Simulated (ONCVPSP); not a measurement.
# An ONCV potential for copper, from input to tests

Task: generate the file, and judge it by its errors in other configurations, its logarithmic derivatives, its ghosts and its cutoff.

The numbers are computed with ONCVPSP 4.0.1.1 (patched build) (LDA (Perdew-Wang 92), scalar-relativistic, spin-unpolarised reference atom).

## (1) Starting point

The settings as typed:

| Property | Result |
| --- | --- |
| element | copper (Cu, Z = 29) |
| type | optimised norm-conserving Vanderbilt (ONCV) |
| frozen core | [Ar] |
| valence charge | 11 |
| reference configuration | 3d10 4s1 |
| partial waves | 4s: rc 2.50 bohr, ncon 4, nbas 8, qcut 2.4 1/bohr, 3 projectors, debl 2.1 Ha; p scattering state at 0.04 Ha: rc 2.50 bohr, ncon 4, nbas 9, qcut 3.7 1/bohr, 2 projectors, debl 1.7 Ha; 3d: rc 1.20 bohr, ncon 3, nbas 8, qcut 11.9 1/bohr, 2 projectors, debl 3.9 Ha |
| local potential | polynomial inside 0.90 bohr (lpopt 1, dvloc0 9 Ha) |
| core correction | Teter function, fcfact 2.25, rcfact 1.5 |

The outer shells as boxes (Hund's rule for the drawing; the calculation is spin-unpolarised):

```
[Ar] core
3d [↑↓][↑↓][↑↓][↑↓][↑↓]
4s [↑ ]
```

An earlier all-electron run gives the scale for the radii.

All-electron outer shells of the reference configuration (LDA (PZ), scalar-relativistic, ld1.x):

```tsv
shell	level (eV)	outermost node (bohr)	outermost maximum (bohr)
3p	-72.03	0.26	0.62
3d	-5.32	–	0.60
4s	-4.87	0.89	2.24
4p	-0.79	0.98	3.52
```

## (2) Generation

Cu.dat reads:

```
# ATOM AND REFERENCE CONFIGURATION
# atsym  z   nc   nv     iexc    psfile
  Cu 29.00    5    2  -001012      upf
#
#   n    l    f
    1    0    2.00
    2    0    2.00
    2    1    6.00
    3    0    2.00
    3    1    6.00
    3    2   10.00
    4    0    1.00
#
# PSEUDOPOTENTIAL AND OPTIMIZATION
# lmax
    2
#
#   l,   rc,      ep,       ncon, nbas, qcut
    0    2.50    0.00    4    8    2.40
    1    2.50    0.04    4    9    3.70
    2    1.20    0.00    3    8   11.90
#
# LOCAL POTENTIAL
# lloc, lpopt,  rc(5),   dvloc0
    4    1    0.90    9.00
#
# VANDERBILT-KLEINMAN-BYLANDER PROJECTORs
# l, nproj, debl
    0    3    2.10
    1    2    1.70
    2    2    3.90
#
# MODEL CORE CHARGE
# icmod, fcfact, rcfact
    3    2.25    1.50
#
# LOG DERIVATIVE ANALYSIS
# epsh1, epsh2, depsh
   -2.00    5.00    0.02
#
# OUTPUT GRID
# rlmax, drl
    6.00    0.01
#
# TEST CONFIGURATIONS
# ncnf
    4
# nvcnf
#   n    l    f
    2
    3    2   10.00
    4    0    0.00
#
    2
    3    2    9.00
    4    0    0.00
#
    2
    3    2    8.00
    4    0    0.00
#
    2
    3    2   10.00
    4    0    0.50
#
```

Run with:

```bash
$ oncvpsp.x < Cu.dat > Cu.out
```

Output in Cu.out (without the consistency checks and plot data):

```text
ONCVPSP  (Optimized Norm-Conservinng Vanderbilt PSeudopotential)
scalar-relativistic version 4.0.1.1, modified

#   n    l    f        energy (Ha)
    1    0    2.00    -3.2461996E+02
    2    0    2.00    -3.8968717E+01
    2    1    6.00    -3.3678021E+01
    3    0    2.00    -4.1949477E+00
    3    1    6.00    -2.6471307E+00
    3    2   10.00    -1.9566612E-01
    4    0    1.00    -1.7853985E-01

Reference configufation results
  iterations    39
  all-electron total energy (Ha)   -1.65226354D+03

Begin loop to  construct optimized pseudo wave functions
and semi-local pseudopoentials for all angular momenta

   Wellstate for l =  0  n =  6
     eigenvalue =   1.9215
     asymptotic potential =   2.4215
     half-point radius =  4.3028

   Wellstate for l =  0  n =  7
     eigenvalue =   4.0215
     asymptotic potential =   4.5215
     half-point radius =  4.0439

Calculating optimized projector #   1

 for l=   0

    Fraction of norm inside rc  0.431437
    Optimizing pswf for qcut=   2.41 a_B^-1,  ecut=   2.90 Ha
    Residual kinetic energy error=  2.60D-03 Ha

    Energy error per electron        Cutoff
         Ha          eV             Ha
         0.01000     0.27211        1.49
         0.00100     0.02721        6.42
         0.00010     0.00272       24.97
         0.00001     0.00027       30.09

Calculating optimized projector #   2

 for l=   0

    Fraction of norm inside rc  0.177065
    Optimizing pswf for qcut=   2.41 a_B^-1,  ecut=   2.90 Ha
    Residual kinetic energy error=  1.28D-01 Ha

    Energy error per electron        Cutoff
         Ha          eV             Ha
         0.01000     0.27211        8.09
         0.00100     0.02721       30.44
         0.00010     0.00272       37.08
         0.00001     0.00027       42.70

Calculating optimized projector #   3

 for l=   0

    Fraction of norm inside rc  0.184740
    Optimizing pswf for qcut=   2.41 a_B^-1,  ecut=   2.90 Ha
    Residual kinetic energy error=  4.90D-01 Ha

    Energy error per electron        Cutoff
         Ha          eV             Ha
         0.01000     0.27211       11.21
         0.00100     0.02721       29.62
         0.00010     0.00272       47.85
         0.00001     0.00027       57.63

WARNING wellstate: moderately localized bound state found for n= 4 l=  1
WARNING scattering state with energy  0.05000000
WARNING will be used for the first projector

   Wellstate for l =  1  n =  4
     eigenvalue =   0.0500
     asymptotic potential =   0.5500
     half-point radius =  5.1561

   Wellstate for l =  1  n =  6
     eigenvalue =   1.7500
     asymptotic potential =   2.2500
     half-point radius =  4.8221

Calculating optimized projector #   1

 for l=   1

    Fraction of norm inside rc  0.312162
    Optimizing pswf for qcut=   3.70 a_B^-1,  ecut=   6.83 Ha
    Residual kinetic energy error=  2.45D-05 Ha

    Energy error per electron        Cutoff
         Ha          eV             Ha
         0.01000     0.27211        0.98
         0.00100     0.02721        3.09
         0.00010     0.00272        5.65
         0.00001     0.00027       11.27

Calculating optimized projector #   2

 for l=   1

    Fraction of norm inside rc  0.163240
    Optimizing pswf for qcut=   3.70 a_B^-1,  ecut=   6.83 Ha
    Residual kinetic energy error=  3.62D-04 Ha

    Energy error per electron        Cutoff
         Ha          eV             Ha
         0.01000     0.27211        4.60
         0.00100     0.02721        6.16
         0.00010     0.00272       11.25
         0.00001     0.00027       31.41

   Wellstate for l =  2  n =  5
     eigenvalue =   3.7043
     asymptotic potential =   4.2043
     half-point radius =  2.5640

Calculating optimized projector #   1

 for l=   2

    Fraction of norm inside rc  0.703939
    Optimizing pswf for qcut=  11.90 a_B^-1,  ecut=  70.83 Ha
    Residual kinetic energy error=  3.28D-05 Ha

    Energy error per electron        Cutoff
         Ha          eV             Ha
         0.01000     0.27211       50.89
         0.00100     0.02721       59.14
         0.00010     0.00272       66.39
         0.00001     0.00027      206.00

Calculating optimized projector #   2

 for l=   2

    Fraction of norm inside rc  0.089795
    Optimizing pswf for qcut=  11.90 a_B^-1,  ecut=  70.83 Ha
    Residual kinetic energy error=  9.80D-05 Ha

    Energy error per electron        Cutoff
         Ha          eV             Ha
         0.01000     0.27211       52.57
         0.00100     0.02721       62.24
         0.00010     0.00272       71.14
         0.00001     0.00027      212.50

Construct Vanderbilt / Kleinmman-Bylander projectors

B matrix Hermiticity error, ll=   0
   1   2   -7.7753E-05
   1   3    9.1468E-05
   2   3    1.2248E-04

  Orthonormal projector coefficients  1.3890E+01  6.5199E+00  1.2797E+00

B matrix Hermiticity error, ll=   1
   1   2   -5.6431E-05

  Orthonormal projector coefficients  4.0410E+00  3.2273E-01

B matrix Hermiticity error, ll=   2
   1   2   -4.3317E-04

  Orthonormal projector coefficients -1.4609E+01 -3.5459E+00

Model core correction analysis
  based on d2Exc/dn_idn_j

d2excae - all-electron derivatives

   -2.406293D-02   -7.434485D-03
   -7.431552D-03   -3.348891D-02

d2excps - pseudofunction derivatives with no core correction

   -3.983596D-02   -8.707379D-03
   -8.704514D-03   -3.335518D-02

rms 2nd derivative error    7.937998E-03

rmatch, rhocmatch    0.7089   23.7256

Teter function model core charge with specified parameters

d2excps - pseudofunction derivatives with core correction

   -3.055173D-02   -8.265529D-03
   -8.262615D-03   -3.330435D-02

rms 2nd derivative error    3.298484E-03

Pseudoatom total energy  -49.018903

Diagnostic tests using Vanderbilt-Kleinman-Bylander pseudopotentials
  1 or more projectors used as specified by nproj input data

   l    rcore       rmatch      e in        delta e   norm test  slope test

   0   2.5047230   2.5807718  -0.1785398  -0.0000005   1.0000196   1.0000265
   0   2.5047230   2.5807718   1.9214601   0.0000193   1.0001363   1.0001363
   0   2.5047230   2.5807718   4.0214601   0.0000199   1.0002618   1.0002618

   1   2.5047230   2.5807718   0.0500000   0.0000006   1.0000316   1.0000316
   1   2.5047230   2.5807718   1.7500000   0.0000051   1.0001502   1.0001502

   2   1.2000741   1.2365110  -0.1956661  -0.0000907   1.0000685   0.9999378
   2   1.2000741   1.2365110   3.7043339  -0.0001764   1.0003201   1.0003201

 Testing for bound ghosts
   n   l    E NL Schr. Eq   E Basis Diag.   E Cutoff

   1   0       -0.178540       -0.175997     55.37

   2   1       -0.028734       -0.005549     62.66

   3   2       -0.195757       -0.185750    239.16

 Testing for highly-localized positive-energy ghosts
       l    <radius>/rc     E Basis Diag.   E Cutoff

       0        0.267497        5.982050     55.37  WARNING - GHOST(+)

Test configuration 0

   n   l     f        eae           eps        diff
   1   0  2.0000 -324.61996195
   2   0  2.0000  -38.96871653
   2   1  6.0000  -33.67802090
   3   0  2.0000   -4.19494765
   3   1  6.0000   -2.64713068
   3   2 10.0000   -0.19566612   -0.19575678   -9.07D-05
   4   0  1.0000   -0.17853985   -0.17854030   -4.58D-07

    Total energies and differences
      AE_ref= -1.65226354D+03  AE_tst= -1.65226354D+03  dif=  0.00D+00
      PS_ref= -4.90189031D+01  PS_tst= -4.90189031D+01  dif= -6.82D-13
      PSP excitation error=  6.82D-13

Test configuration 1

   n   l     f        eae           eps        diff
   1   0  2.0000 -324.93950587
   2   0  2.0000  -39.27851046
   2   1  6.0000  -33.98869132
   3   0  2.0000   -4.51415194
   3   1  6.0000   -2.96742625
   3   2 10.0000   -0.51474213   -0.51533652   -5.94D-04

    Total energies and differences
      AE_ref= -1.65226354D+03  AE_tst= -1.65195377D+03  dif=  3.10D-01
      PS_ref= -4.90189031D+01  PS_tst= -4.87090539D+01  dif=  3.10D-01
      PSP excitation error= -8.62D-05

Test configuration 2

   n   l     f        eae           eps        diff
   1   0  2.0000 -325.56606652
   2   0  2.0000  -39.91728589
   2   1  6.0000  -34.62600406
   3   0  2.0000   -5.13741963
   3   1  6.0000   -3.58579148
   3   2  9.0000   -1.10195248   -1.10659084   -4.64D-03

    Total energies and differences
      AE_ref= -1.65226354D+03  AE_tst= -1.65115671D+03  dif=  1.11D+00
      PS_ref= -4.90189031D+01  PS_tst= -4.79098602D+01  dif=  1.11D+00
      PSP excitation error= -2.21D-03

Test configuration 3

psatom: WARNING lschvkbb convergence error n,l,iter=   3   2   3
ea(ii),et,emin,emax -1.957568E-01 -2.153325E-01 -2.153325E-01 -2.153325E-01
run_config: WARNING for fully non-local PS atom, stg. 1
 WARNING no output for configuration 4

Test configuration 4

   n   l     f        eae           eps        diff
   1   0  2.0000 -324.77185203
   2   0  2.0000  -39.11635318
   2   1  6.0000  -33.82604311
   3   0  2.0000   -4.34683201
   3   1  6.0000   -2.79953617
   3   2 10.0000   -0.34780637   -0.34804881   -2.42D-04
   4   0  0.5000   -0.30830996   -0.30840039   -9.04D-05

    Total energies and differences
      AE_ref= -1.65226354D+03  AE_tst= -1.65214225D+03  dif=  1.21D-01
      PS_ref= -4.90189031D+01  PS_tst= -4.88976377D+01  dif=  1.21D-01
      PSP excitation error=  1.61D-05
```

It took 5.3 s on 1 thread of Neoverse-N1, shared host.

The projector energies used in the p channel were 0.050, 1.750 Ha; the program set a typed value aside.

Partial waves on a coarse radial grid (AE all-electron, PS pseudo):

```csv
r (bohr),3d AE,3d PS,4s AE,4s PS
0.125,0.1654,0.0331,0.1342,0.0333
0.250,0.5331,0.2223,0.0564,0.0658
0.375,0.8123,0.5645,-0.1556,0.0977
0.500,0.9447,0.9035,-0.2535,0.1304
0.625,0.9690,1.0814,-0.2304,0.1658
0.750,0.9329,1.0672,-0.1367,0.2046
0.875,0.8694,0.9471,-0.0147,0.2465
1.000,0.7967,0.8193,0.1102,0.2895
1.125,0.7237,0.7250,0.2254,0.3318
1.250,0.6548,0.6547,0.3254,0.3724
1.375,0.5914,0.5914,0.4087,0.4121
1.500,0.5341,0.5341,0.4758,0.4524
1.625,0.4827,0.4826,0.5280,0.4936
1.750,0.4367,0.4366,0.5672,0.5343
1.875,0.3955,0.3954,0.5950,0.5710
2.000,0.3587,0.3586,0.6132,0.5997
2.125,0.3258,0.3257,0.6232,0.6178
2.250,0.2962,0.2962,0.6265,0.6252
2.375,0.2697,0.2696,0.6241,0.6240
2.500,0.2458,0.2458,0.6172,0.6171
2.625,0.2243,0.2242,0.6065,0.6065
2.750,0.2048,0.2048,0.5929,0.5929
2.875,0.1872,0.1872,0.5769,0.5769
3.000,0.1712,0.1712,0.5591,0.5591
3.125,0.1567,0.1567,0.5401,0.5400
3.250,0.1436,0.1435,0.5200,0.5200
```

Densities times 4π (e/bohr³); a dash where the program caps the true core:

```csv
r (bohr),pseudo valence,true core,model core
0.125,0.772,–,51.1
0.375,22.73,79.21,35.85
0.625,30.01,33.19,17.2
0.875,11.8,10.66,5.281
1.125,4.241,2.753,0.8913
1.375,1.94,0.6777,0.05153
1.625,0.9746,0.167,0.0001497
1.875,0.5376,0.04181,0.0007421
2.125,0.3195,0.01068,2.452e-07
2.375,0.1979,0.00278,4.691e-05
2.625,0.1263,0.0007367,6.119e-07
2.875,0.08264,0.0001982,5.3e-06
3.125,0.05501,5.397e-05,3.04e-07
```

## (3) The configuration tests of the same run

1 test gave no usable energy difference (3d8 4s0).

Energies count from the reference configuration 3d10 4s1; the error is all-electron less pseudo.

| valence configuration | charge | ΔE all-electron (eV) | error AE − PS (meV) |
| --- | --- | --- | --- |
| 3d10 4s0 | +1 | 8.429 | -2.3 |
| 3d9 4s0 | +2 | 30.118 | -60 |
| 3d10 4s0.5 | +0.5 | 3.300 | +0.4 |

## (4) Logarithmic derivatives

Taken from the files of the generation run. The phase is arctan(r·R′/R) of the radial function R, unwrapped, with energies in Ha. A pole is an energy at which the radial function vanishes at the test radius. The pseudo phase is shifted by a multiple of π to meet the all-electron one at the reference energy. Levels narrower than the energy grid can be missing from the poles. The last column is the largest difference on the grid between −0.5 and +0.5 Ha.

```tsv
channel	radius (bohr)	reference (Ha)	poles AE	poles PS	window around the reference with phases within 0.05 rad (Ha)	largest difference near zero (rad)
s	2.53	-0.18	0.68, 4.80	0.68, 4.80	the whole range	0.000
p	2.53	0.05	1.22	1.21, 3.90	below 2.6	0.001
d	1.21	-0.20	0.90	0.90	the whole range	0.000
```

Phases (rad) along the scan:

```csv
E (Ha),p AE,p PS,d AE,d PS
-1.98,1.312,1.310,0.793,0.794
-1.62,1.273,1.271,0.598,0.599
-1.26,1.213,1.211,0.269,0.270
-0.90,1.107,1.106,-0.236,-0.236
-0.54,0.874,0.873,-0.760,-0.760
-0.18,0.158,0.157,-1.115,-1.115
0.18,-0.924,-0.924,-1.330,-1.330
0.54,-1.322,-1.322,-1.470,-1.470
0.90,-1.483,-1.484,-1.571,-1.570
1.26,-1.582,-1.582,-1.651,-1.651
1.62,-1.666,-1.666,-1.722,-1.722
1.98,-1.768,-1.769,-1.790,-1.790
2.34,-1.960,-1.968,-1.861,-1.861
2.70,-2.622,-2.763,-1.940,-1.940
3.06,-4.002,-4.175,-2.035,-2.035
3.42,-4.395,-4.507,-2.156,-2.156
3.78,-4.528,-4.660,-2.320,-2.320
4.14,-4.597,-4.909,-2.550,-2.550
4.50,-4.641,-7.379,-2.863,-2.862
4.86,-4.675,-7.681,-3.236,-3.233
```

## (5) Convergence and ghost test

From the same output: the cutoffs (Ha) at which the residual kinetic energy of the hardest occupied pseudo-wave falls to 1 and 0.1 mHa per electron are 59 Ha and 66 Ha.

The program's own ghost test: no bound ghost flagged; GHOST(+) flagged for s at 162.8 eV.

Cutoff (Ha) at which the first wave of each channel reaches a given error (Ha per electron):

```csv
error,s,p,d
1.0e-02,1.5,1.0,50.9
3.2e-03,2.7,1.4,55.2
1.0e-03,6.4,3.1,59.1
3.2e-04,19.1,4.7,62.6
1.0e-04,25.0,5.7,66.4
3.2e-05,27.6,6.9,71.7
1.0e-05,30.1,11.3,206.0
```

## (6) Outcome

```
                                                quantity                                   value
  cutoffs for 1 and 0.1 mHa per electron, occupied waves                         59 Ha and 66 Ha
                                            bound ghosts                              none found
                                          GHOST(+) flags                             s at 163 eV
                            largest test error (AE − PS)  -60 meV, for 3d9 4s0 (1 test unsolved)
largest phase difference near zero energy, channels read                               0.001 rad
 rms error of d²Exc/dn², without and with the model core                       7.94 and 3.30 mHa
                 projector energies reset by the program                      p: 0.050, 1.750 Ha
```

In words: The worst unpolarised test, 3d9 4s0, is off by 60 meV on 30.1 eV; by total energies transferability rates as fair where solved. Of the tests 1 gave no usable energy difference, which is a warning in itself. By its cutoff, 59 Ha for the looser tolerance, it is hard. At the looser tolerance the 3d wave is the slowest; 4s needs 6 Ha. No bound ghost shows below the valence levels. Near zero energy the phases of the channels with partial waves agree within 0.001 rad. The program also flags highly localised states, GHOST(+) (s). These are tests on the free atom; a crystal test is still owed.
